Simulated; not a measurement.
# UCCSD/aug-cc-pVDZ run of CHFNSi (SMILES N#C[SiH]F)

Aim: the vertical electron affinity of CHFNSi at UCCSD/aug-cc-pVDZ, from 2 runs. 

The calculation is run with an electronic-structure code.

75 further runs of the same task are left out: 75 set aside as unsound or not needed. Runs told in other sessions of the task aren't counted.

### 1 The structure to begin with

CHFNSi: 5 atoms, total charge 0, spin state doublet. SMILES: `N#C[SiH]F`. The coordinates come from a PBE0-D4/def2-TZVP relaxation.

Bond lengths: N1–C2 1.154 Å, C2–Si3 1.837 Å, Si3–F4 1.591 Å, Si3–H5 1.482 Å. Angles: N1–C2–Si3 173.9°, C2–Si3–F4 108.1°, C2–Si3–H5 109.3°, F4–Si3–H5 109.8°.

### 2 A single-point energy at UCCSD/aug-cc-pVDZ

run.yaml

```yaml
crystal:
  periodic: [false, false, false]
  atoms:
    - {symbol: "N", position_ang: [1.347400, -1.164000, 1.391300]}
    - {symbol: C, position_ang: [0.713800, -0.590000, 0.616200]}
    - {symbol: Si, position_ang: [-0.146100, 0.297600, -0.743500]}
    - {symbol: F, position_ang: [-1.590300, -0.347100, -0.917700]}
    - {symbol: H, position_ang: [-0.274900, 1.730000, -0.387600]}
basis:
  gaussian:
    orbitals: aug-cc-pVDZ
correlation:
  method: ccsd
  frozen_orbitals: {C: 1, F: 1, H: 0, "N": 1, Si: 5}
magnetization:
  spin_polarized: true
  initial_magnetization: 1
scf:
  omitted_lower_state_checks: [cluster_reference, increment]
accuracy: high
```

Started as:

```
$ dft run run.yaml --threads 1 --pin off --max-ram 2610MiB --events-out events.jsonl --progress --plain --runs-dir runs
```

Output (excerpt; [...] marks lines left out):

```text
Warning: RAYON_NUM_THREADS=1 ignored (pool sized by the plan → 1); use --threads N
Functional definition: HF
  name "HF"
[...]
2034 factors; integrals over basis functions are off by at most 3.1e-9 eV
[...]
mean field -13097.10519609 eV, -481.3097384196 hartree, gradient 1.8e-8 eV, S^2 0.794661; 3 other end points of the search recorded, 0 dependent functions left out
8 core orbitals not correlated: weight in the atoms' cores, before any rotation towards them, 1.000 or more for the frozen orbitals, at most 0.000 for the correlated occupied ones
reference -13097.10519609 eV, -481.3097384196 hartree; 11, 10 occupied and 86, 87 virtual orbitals, 2034 factors
second order -15.34339805 eV of doubles, -0.00000000 eV of singles
cycle   1  -15.23010339 eV  change    1.1e-1 eV  update   1.1e-1
[...]
cycle  25  -15.88883589 eV  change   6.4e-10 eV  update   1.6e-9
Total energy: -13112.99403199 eV, -481.8936423689 hartree
Checks for a lower state left out: cluster_reference, increment
```

It took 1.7 min on 1 thread of Arm Neoverse V1, shared host; peak memory 1.6 GiB.

### 3 The singlet anion, same level

input.yaml

```yaml
crystal:
  periodic: [false, false, false]
  atoms:
    - symbol: N
      position_ang: [1.347400, -1.164000, 1.391300]
    - symbol: C
      position_ang: [0.713800, -0.590000, 0.616200]
    - symbol: Si
      position_ang: [-0.146100, 0.297600, -0.743500]
    - symbol: F
      position_ang: [-1.590300, -0.347100, -0.917700]
    - symbol: H
      position_ang: [-0.274900, 1.730000, -0.387600]
basis:
  gaussian:
    orbitals: aug-cc-pVDZ
total_charge: -1
accuracy: high
scf:
  omitted_lower_state_checks: [cluster_reference, increment]
correlation:
  method: ccsd
  frozen_orbitals: {C: 1, F: 1, H: 0, "N": 1, Si: 5}
```

Started as:

```
$ dft run input.yaml --threads 1 --pin off --max-ram 2610MiB --events-out events.jsonl --progress --plain --runs-dir runs
```

Output (excerpt; [...] marks lines left out):

```text
Warning: RAYON_NUM_THREADS=1 ignored (pool sized by the plan → 1); use --threads N
[... 2 set-up lines as earlier in the session ...]
[...]
2035 factors; integrals over basis functions are off by at most 3.1e-9 eV
[...]
mean field -13097.84094966 eV, -481.3367768647 hartree, gradient 2.3e-8 eV, S^2 0.000000; 0 other end points of the search recorded, 0 dependent functions left out
8 core orbitals not correlated: weight in the atoms' cores, before any rotation towards them, 1.000 or more for the frozen orbitals, at most 0.000 for the correlated occupied ones
reference -13097.84094966 eV, -481.3367768647 hartree; 11, 11 occupied and 86, 86 virtual orbitals, 2035 factors
second order -16.22948818 eV of doubles, -0.00000000 eV of singles
cycle   1  -16.13541050 eV  change    9.4e-2 eV  update   1.1e-1
[...]
cycle  25  -16.75643751 eV  change   3.0e-10 eV  update   2.3e-9
Total energy: -13114.59738718 eV, -481.9525645854 hartree
Checks for a lower state left out: cluster_reference, increment
```

It took 32 s on 1 thread of Arm Neoverse V1, shared host; peak memory 0.77 GiB.

### 4 Outcome

Level: UCCSD/aug-cc-pVDZ, 8 core orbitals frozen.

| quantity | value |
| --- | --- |
| doublet CHFNSi: total energy | -481.89364 Eh |
| doublet CHFNSi: correlation energy (8 core orbitals frozen) | -583.9 mEh |
| doublet CHFNSi: ⟨S²⟩ of the reference determinant | 0.795 |
| doublet CHFNSi: T1 diagnostic | 0.022 |
| singlet anion: total energy | -481.95256 Eh |
| singlet anion: correlation energy (8 core orbitals frozen) | -615.8 mEh |
| singlet anion: T1 diagnostic | 0.016 |
| vertical electron affinity (to the singlet anion) | 1.603 eV |

**Reading.** At fixed nuclei the extra electron is bound by 1.60 eV (155 kJ/mol).
